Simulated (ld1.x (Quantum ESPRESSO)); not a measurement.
# Fluorine: generating and testing a PAW potential

Do these settings give a usable potential? It is generated, then checked for transferability, scattering, ghosts and hardness.

The numbers are computed with ld1.x (Quantum ESPRESSO) 7.5 (PBE, scalar-relativistic, spin-unpolarised reference atom).

### Step 1. The atom and the settings

Typed settings, in words:

```
element                 : fluorine (F, Z = 9)
type                    : PAW
frozen core             : [He]
valence charge          : 7
reference configuration : 2s2 2p5
partial waves           : 2s (bound): rcut 0.50, rcutus 0.65 bohr; 2s channel at 1.5 Ry: rcut 0.50, rcutus 0.65 bohr; 2p (bound): rcut 1.40, rcutus 1.50 bohr; 2p channel at 1.6 Ry: rcut 1.40, rcutus 1.50 bohr
local potential         : all-electron potential smoothed inside 0.50 bohr (lloc = -1)
core correction         : Bessel-smoothed model core, default radius (core density twice the valence density)
augmentation charge     : BESSEL, radius 0.50 bohr
```

### Step 2. The generation run

F.in reads:

```
 &input
   title='F', zed=9., rel=1, dft='PBE', iswitch=3,
   config='[He] 2s2 2p5',
   nld=2, rlderiv=1.65, eminld=-4.0, emaxld=5.0, deld=0.02
 /
 &inputp
   pseudotype=3, lpaw=.true., tm=.true., lloc=-1, rcloc=0.50,
   nlcc=.true., new_core_ps=.true.,
   which_augfun='BESSEL', rmatch_augfun=0.50,
   file_pseudopw='F.UPF', file_wfcaegen='ae.wfc', file_wfcncgen='nc.wfc', file_beta='beta', file_chi='chi', file_wfcusgen='us.wfc'
 /
4
2S  1  0   2.00   0.00  0.50  0.65  0.0
2S  1  0   0.00   1.50  0.50  0.65  0.0
2P  2  1   5.00   0.00  1.40  1.50  0.0
2P  2  1   0.00   1.60  1.40  1.50  0.0
 &test
   configts(1)='2s2 2p5'
 /
```

Run with:

```console
ld1.x < F.in > F.out
```

Output in F.out (without the banner and most projector matrices):

```text
     Program LD1 v.7.5
     --------------------------- All-electron run ----------------------------

     F
     scalar relativistic calculation

     atomic number is  9.00
     dft =PBE   lsd =0 sic =0 latt =0  beta=0.20 tr2=1.0E-14
     Exchange-correlation= PBE
                           (   1   4   3   4   0   0   0)
     mesh =1105 r(mesh) =  99.76081 a.u. xmin = -7.00 dx = 0.01250
     1 Ry =  13.60569312 eV, c = 137.03599908

     n l     nl                  e(Ry)          e(Ha)          e(eV)
     1 0     1S 1( 2.00)       -48.7570       -24.3785      -663.3734
     2 0     2S 1( 2.00)        -2.1976        -1.0988       -29.8996
     2 1     2P 1( 5.00)        -0.8167        -0.4083       -11.1117

     final scf error:  6.3E-15 reached in  26 iterations

     Etot =    -199.489330 Ry,     -99.744665 Ha,   -2714.190600 eV

     Ekin =     199.322998 Ry,      99.661499 Ha,    2711.927538 eV
     Encl =    -477.724055 Ry,    -238.862027 Ha,   -6499.766885 eV
     Eh   =      99.339620 Ry,      49.669810 Ha,    1351.584389 eV
     Exc  =     -20.427893 Ry,     -10.213946 Ha,    -277.935642 eV

     normalization and overlap integrals

     s(1S/1S) =  1.000000  <r> =   0.1763  <r2> =    0.0420  r(max) =   0.1139
     s(2S/2S) =  1.000000  <r> =   1.0034  <r2> =    1.2282  r(max) =   0.7617
     s(2P/2P) =  1.000000  <r> =   1.1050  <r2> =    1.6384  r(max) =   0.7066

     ------------------------ End of All-electron run ------------------------

     --------------------- Generating PAW atomic setup --------------------

      Generating local potential from pseudized AE potential:
      Matching radius rcloc =   0.5000

      Local pseudo, rcloc= 0.498 Estimated cut-off energy=    95.19 Ry

      Computing core charge for nlcc:

       r > 0.28 : true rho core
      Core charge pseudized with two Bessel functions
      Integrated core pseudo-charge :   1.45
      Wfc-us  2S rcutus= 0.656  Estimated cut-off energy=    99.70 Ry
      Wfc-us  2S rcutus= 0.656  Estimated cut-off energy=   105.33 Ry
      Wfc-us  2P rcutus= 1.496  Estimated cut-off energy=    35.54 Ry
      Wfc-us  2P rcutus= 1.496  Estimated cut-off energy=    67.69 Ry

     Required augmentation: BESSEL   radius:    0.500000
     Suggested rho cutoff for augmentation: 214.31 Ry

     Estimated PAW energy =  -59.076592 Ryd

     The PAW screened D coefficients
     2.61550     2.92499     0.00000     0.00000
     2.92499     3.26934     0.00000     0.00000
     0.00000     0.00000    -0.70283    -0.06850
     0.00000     0.00000    -0.06850    -0.51761

     The PAW descreened D coefficients (US)
     2.42244     2.61724     0.00000     0.00000
     2.61724     2.82702     0.00000     0.00000
     0.00000     0.00000    10.00741     3.33780
     0.00000     0.00000     3.33780    -2.00491

     ------------------- End of pseudopotential generation -------------------

     [... the all-electron block is printed once more ...]


     Computing logarithmic derivative in   1.64303
     Computing logarithmic derivative in   1.64303
     Computing the partial wave expansion
     R is outside the sphere for l=    0 j= 0.00
     R is outside the sphere for l=    0 j= 0.00
     R is outside the sphere for l=    1 j= 0.00
     R is outside the sphere for l=    1 j= 0.00

     ---------------------- Testing the pseudopotential ----------------------

     F
     scalar relativistic calculation

     atomic number is  9.00   valence charge is  7.00
     dft = SLA  PW   PBX  PBC   lsd =0 sic =0 latt =0  beta=0.20 tr2=1.0E-14
     mesh =1105 r(mesh) =  99.76081 xmin = -7.00 dx = 0.01250

     n l     nl             e AE (Ry)        e PS (Ry)    De AE-PS (Ry)
     1 0     2S   1( 2.00)       -2.19758       -2.19765        0.00007
     2 1     2P   1( 5.00)       -0.81670       -0.81670        0.00000

     eps = 1.5E-15  iter =  8

     Etot =    -199.489330 Ry,     -99.744665 Ha,   -2714.190600 eV
     Etotps =   -59.076733 Ry,     -29.538367 Ha,    -803.779904 eV

     Ekin =      50.391575 Ry,      25.195787 Ha,     685.612305 eV
     Encl =    -131.495754 Ry,     -65.747877 Ha,   -1789.090877 eV
     Ehrt =      42.455335 Ry,      21.227667 Ha,     577.634254 eV
     Ecxc =     -20.427889 Ry,     -10.213944 Ha,    -277.935587 eV
     (Ecc =      -5.689541 Ry,      -2.844770 Ha,     -77.410143 eV)

     ---------------------- End of pseudopotential test ----------------------
```

Run time: 0.74 s. Hardware: 1 thread, shared host. (Generation and the later configuration tests together.)

Partial waves on a coarse radial grid (AE all-electron, PS pseudo):

```
r (bohr)   2p AE   2p PS
   0.075  0.0866  0.0127
   0.150  0.2551  0.0497
   0.225  0.4307  0.1086
   0.300  0.5837  0.1850
   0.375  0.7048  0.2736
   0.450  0.7943  0.3685
   0.525  0.8545  0.4635
   0.600  0.8898  0.5528
   0.675  0.9047  0.6312
   0.750  0.9038  0.6951
   0.825  0.8910  0.7418
   0.900  0.8695  0.7706
   0.975  0.8419  0.7821
   1.050  0.8102  0.7780
   1.125  0.7758  0.7611
   1.200  0.7400  0.7348
   1.275  0.7037  0.7026
   1.350  0.6674  0.6674
   1.425  0.6317  0.6317
   1.500  0.5969  0.5969
   1.575  0.5631  0.5631
   1.650  0.5307  0.5307
   1.725  0.4996  0.4996
   1.800  0.4700  0.4700
   1.875  0.4418  0.4418
   1.950  0.4150  0.4150
```

### Step 3. Transferability test

F.test.in reads:

```
 &input
   title='F', zed=9., rel=1, dft='PBE', iswitch=2,
   config='[He] 2s2 2p5'
 /
 &test
   file_pseudo='F.UPF', nconf=8,
   configts(1)='2s2 2p5',
   configts(2)='2s2 2p4',
   configts(3)='2s2 2p3',
   configts(4)='2s2 2p2',
   configts(5)='2s2 2p1',
   configts(6)='2s1 2p5',
   configts(7)='2s1 2p6',
   configts(8)='2s2 2p4.5'
 /
```

Run with:

```console
ld1.x < F.test.in > F.test.out
```

F.test.out, the pseudopotential blocks:

```text
     ---------------------- Testing the pseudopotential ----------------------

     F
     scalar relativistic calculation

     atomic number is  9.00   valence charge is  7.00
     dft =SLA  PW   PBX  PBC   lsd =0 sic =0 latt =0  beta=0.20 tr2=1.0E-14
     mesh =1105 r(mesh) =  99.76081 xmin = -7.00 dx = 0.01250

     n l     nl             e AE (Ry)        e PS (Ry)    De AE-PS (Ry)
     1 0     2S   1( 2.00)       -2.19758       -2.19765        0.00007
     2 1     2P   1( 5.00)       -0.81670       -0.81670        0.00000

     eps = 1.6E-15  iter =  8

     Etot =    -199.489330 Ry,     -99.744665 Ha,   -2714.190600 eV
     Etotps =   -59.076733 Ry,     -29.538367 Ha,    -803.779904 eV

     Ekin =      50.391575 Ry,      25.195788 Ha,     685.612305 eV
     Encl =    -131.495754 Ry,     -65.747877 Ha,   -1789.090877 eV
     Ehrt =      42.455335 Ry,      21.227667 Ha,     577.634254 eV
     Ecxc =     -20.427889 Ry,     -10.213944 Ha,    -277.935587 eV
     (Ecc =      -5.689541 Ry,      -2.844770 Ha,     -77.410143 eV)

     ---------------------- End of pseudopotential test ----------------------
```

7 tests gave no usable energy difference (2s2 2p4; 2s2 2p3; 2s2 2p2; 2s2 2p1; others); the test run stopped with "negative rho".

### Step 4. Logarithmic derivatives

Taken from the files of the generation run. The phase is arctan(r·u′/u) with u = r·R, unwrapped, with energies in Ry. A pole is an energy at which the radial function vanishes at the test radius. The pseudo phase is shifted by a multiple of π to meet the all-electron one at the reference energy. Levels narrower than the energy grid can be missing from the poles. Left out: p, where the overlap operator is not positive , so their phases aren't trusted. The last column is the largest difference on the grid between −1 and +1 Ry.

| channel | radius (bohr) | reference (Ry) | poles AE | poles PS | window around the reference with phases within 0.05 rad (Ry) | largest difference near zero (rad) |
| --- | --- | --- | --- | --- | --- | --- |
| s | 1.64 | -2.20 | -1.32 | -1.32 | the whole range | 0.000 |

Phases (rad) along the scan:

```
E (Ry)    s AE    s PS
 -4.00   1.101   1.101
 -3.52   0.970   0.970
 -3.04   0.640   0.639
 -2.56  -0.382  -0.383
 -2.08  -1.226  -1.226
 -1.60  -1.492  -1.492
 -1.12  -1.612  -1.612
 -0.64  -1.684  -1.684
 -0.16  -1.738  -1.738
  0.32  -1.784  -1.784
  0.80  -1.829  -1.829
  1.28  -1.876  -1.876
  1.76  -1.929  -1.929
  2.24  -1.994  -1.994
  2.72  -2.078  -2.078
  3.20  -2.194  -2.195
  3.68  -2.365  -2.365
  4.16  -2.626  -2.627
  4.64  -3.009  -3.010
```

### Step 5. Plane-wave convergence, by spherical Bessel functions

A separate test, outside the generator: the pseudo-atom's Hamiltonian at the reference potential is diagonalised in spherical Bessel functions j_l(qr) that vanish at 20 bohr, with q² up to the cutoff.

No cutoffs are read. The overlap operator is not positive in p (lowest eigenvalue -0.385), so the test is not defined there. The ghost test is not conclusive.

### Step 6. Outcome

```
                                                quantity                        value
                                                 cutoffs               not determined
                                            bound ghosts               not determined
                                     configuration tests  no usable energy difference
largest phase difference near zero energy, channels read                    0.000 rad
         lowest eigenvalue of the overlap (Bessel basis)                   -0.385 (p)
```

In words: The overlap operator is not positive definite in p, so a plane-wave run would break down once the basis is large enough. The test run broke off, so later configurations gave nothing; no test gave an energy difference. No cutoffs are read. Ghosts could not be judged. Near zero energy the phases of the channels with partial waves that could be evaluated agree within 0.001 rad.
